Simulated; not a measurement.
# NaWO3: the cost of one run

Program: an electronic-structure code. Level of theory: DFT PBE, scalar-relativistic, plane waves, PAW. These are calculated values, not measurements.

## 1. Starting point

The structure is cubic, space group Pm-3m (No. 221). Conventional cell: a = 3.909 Å, b = 3.909 Å, c = 3.909 Å, α = 90.00°, β = 90.00°, γ = 90.00°. Na (site symmetry m-3m) is surrounded by 12 O at 2.76 Å. W (site symmetry m-3m) is surrounded by 6 O at 1.95 Å. O (site symmetry 4/mmm) has 2 W at 1.95 Å and 4 Na at 2.76 Å as nearest neighbours.

As a file:

```cif
data_structure
_symmetry_space_group_name_H-M 'Pm-3m'
_symmetry_Int_Tables_number 221
_cell_length_a 3.9087
_cell_length_b 3.9087
_cell_length_c 3.9087
_cell_angle_alpha 90.000
_cell_angle_beta 90.000
_cell_angle_gamma 90.000
_cell_volume 59.72
loop_
_atom_site_label
_atom_site_type_symbol
_atom_site_symmetry_multiplicity
_atom_site_Wyckoff_symbol
_atom_site_fract_x
_atom_site_fract_y
_atom_site_fract_z
_atom_site_occupancy
Na1 Na 1 a 0.00000 0.00000 0.00000 1
W1 W 1 b 0.50000 0.50000 0.50000 1
O1 O 3 c 0.50000 0.50000 0.00000 1
```

It is the result of an earlier relaxation at this level (volume 11.94 Å³/atom; gap on the mesh: none (metal)).

## 2. Electronic structure at the relaxed geometry

input.yaml reads:

```yaml
crystal:
  lattice:
    - [3.908675835, 0.0, 0.0]
    - [0.0, 3.908675835, 0.0]
    - [0.0, 0.0, 3.908675835]
  atoms:
    - { symbol: Na, position: [0.0, 0.0, 0.0] }
    - { symbol: W, position: [0.5, 0.5, 0.5] }
    - { symbol: O, position: [0.5, 0.5, 0.0] }
    - { symbol: O, position: [0.0, 0.5, 0.5] }
    - { symbol: O, position: [0.5, 0.0, 0.5] }
basis:
  ecutwfc: 420
kpoints:
  mp_grid: { grid: [10, 10, 10] }
  band_path:
    path:
      - [[0.0, 0.0, 0.0], [0.0, 0.5, 0.0], [0.5, 0.5, 0.0], [0.0, 0.0, 0.0], [0.5, 0.5, 0.5], [0.0, 0.5, 0.0]]
      - [[0.5, 0.5, 0.5], [0.5, 0.5, 0.0]]
    npoints: 14
hamiltonian:
  xc: pbe
scf:
  occupations: { method: gaussian, width: 0.1 }
  n_extra_bands: 12
output:
  forces: true
  stress: true
  eigenvalues: true
  populations: true
  dos: { projected: true, de: 0.02, nscf_kmesh: { grid: [15, 15, 15] } }
  bader: true
```

Run with:

```
$ dft run input.yaml --threads 1 --pin off --max-ram 2560MiB --backend cpu --events-out ev --progress --plain --runs-dir out
```

Q: Estimate wall time and peak memory on 1 thread of Intel Xeon Platinum 8375C at 2.90GHz (Ice Lake), shared host.

About 85 s, with a peak of 0.47 GiB.
